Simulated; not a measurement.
# ZrIr: the cost of one run

Program: an electronic-structure code. Level of theory: DFT PBEsol, scalar-relativistic, plane waves, PAW. These are calculated values, not measurements.

1 further run of the same task is left out (set aside as unsound or not needed).

### Step 1. The starting structure

The structure is cubic, space group Pm-3m (No. 221). The conventional cell has a = 3.318 Å, b = 3.318 Å, c = 3.318 Å, α = 90.00°, β = 90.00°, γ = 90.00°. Zr (site symmetry m-3m) has 8 Ir at 2.87 Å as nearest neighbours. Ir (site symmetry m-3m) is surrounded by 8 Zr at 2.87 Å.

As a file:

```xyz
2
Lattice="3.3180 0.0000 0.0000 0.0000 3.3180 0.0000 0.0000 0.0000 3.3180" Properties=species:S:1:pos:R:3 pbc="T T T"
Zr    1.6590    1.6590    1.6590
Ir    0.0000    0.0000    0.0000
```

The structure comes from the Crystallography Open Database.

### Step 2. A change within the space group

Against the listed cell: strain xx, yy, zz, yz, xz, xy = +4.0, +4.0, +4.0, +0.0, +0.0, +0.0 %.

Input file input.yaml:

```yaml
crystal:
  lattice:
    - [3.45184812, 0.0, 0.0]
    - [0.0, 3.45184812, 0.0]
    - [0.0, 0.0, 3.45184812]
  atoms:
    - { symbol: Zr, position: [0.5, 0.5, 0.5] }
    - { symbol: Ir, position: [0.0, 0.0, 0.0] }
basis:
  ecutwfc: 420
kpoints:
  mp_grid: { grid: [12, 12, 12] }
hamiltonian:
  xc: pbesol
scf:
  occupations: { method: gaussian, width: 0.1 }
output:
  forces: true
  stress: true
  eigenvalues: true
```

On the command line:

```console
> dft run input.yaml --threads 1 --pin off --max-ram 1331MiB --backend cpu --events-out ev --progress --plain --runs-dir out
```

Q: Estimate wall time and peak memory on 1 thread of an Arm CPU, shared host.

About 5.5 s, with a peak of 0.38 GiB.
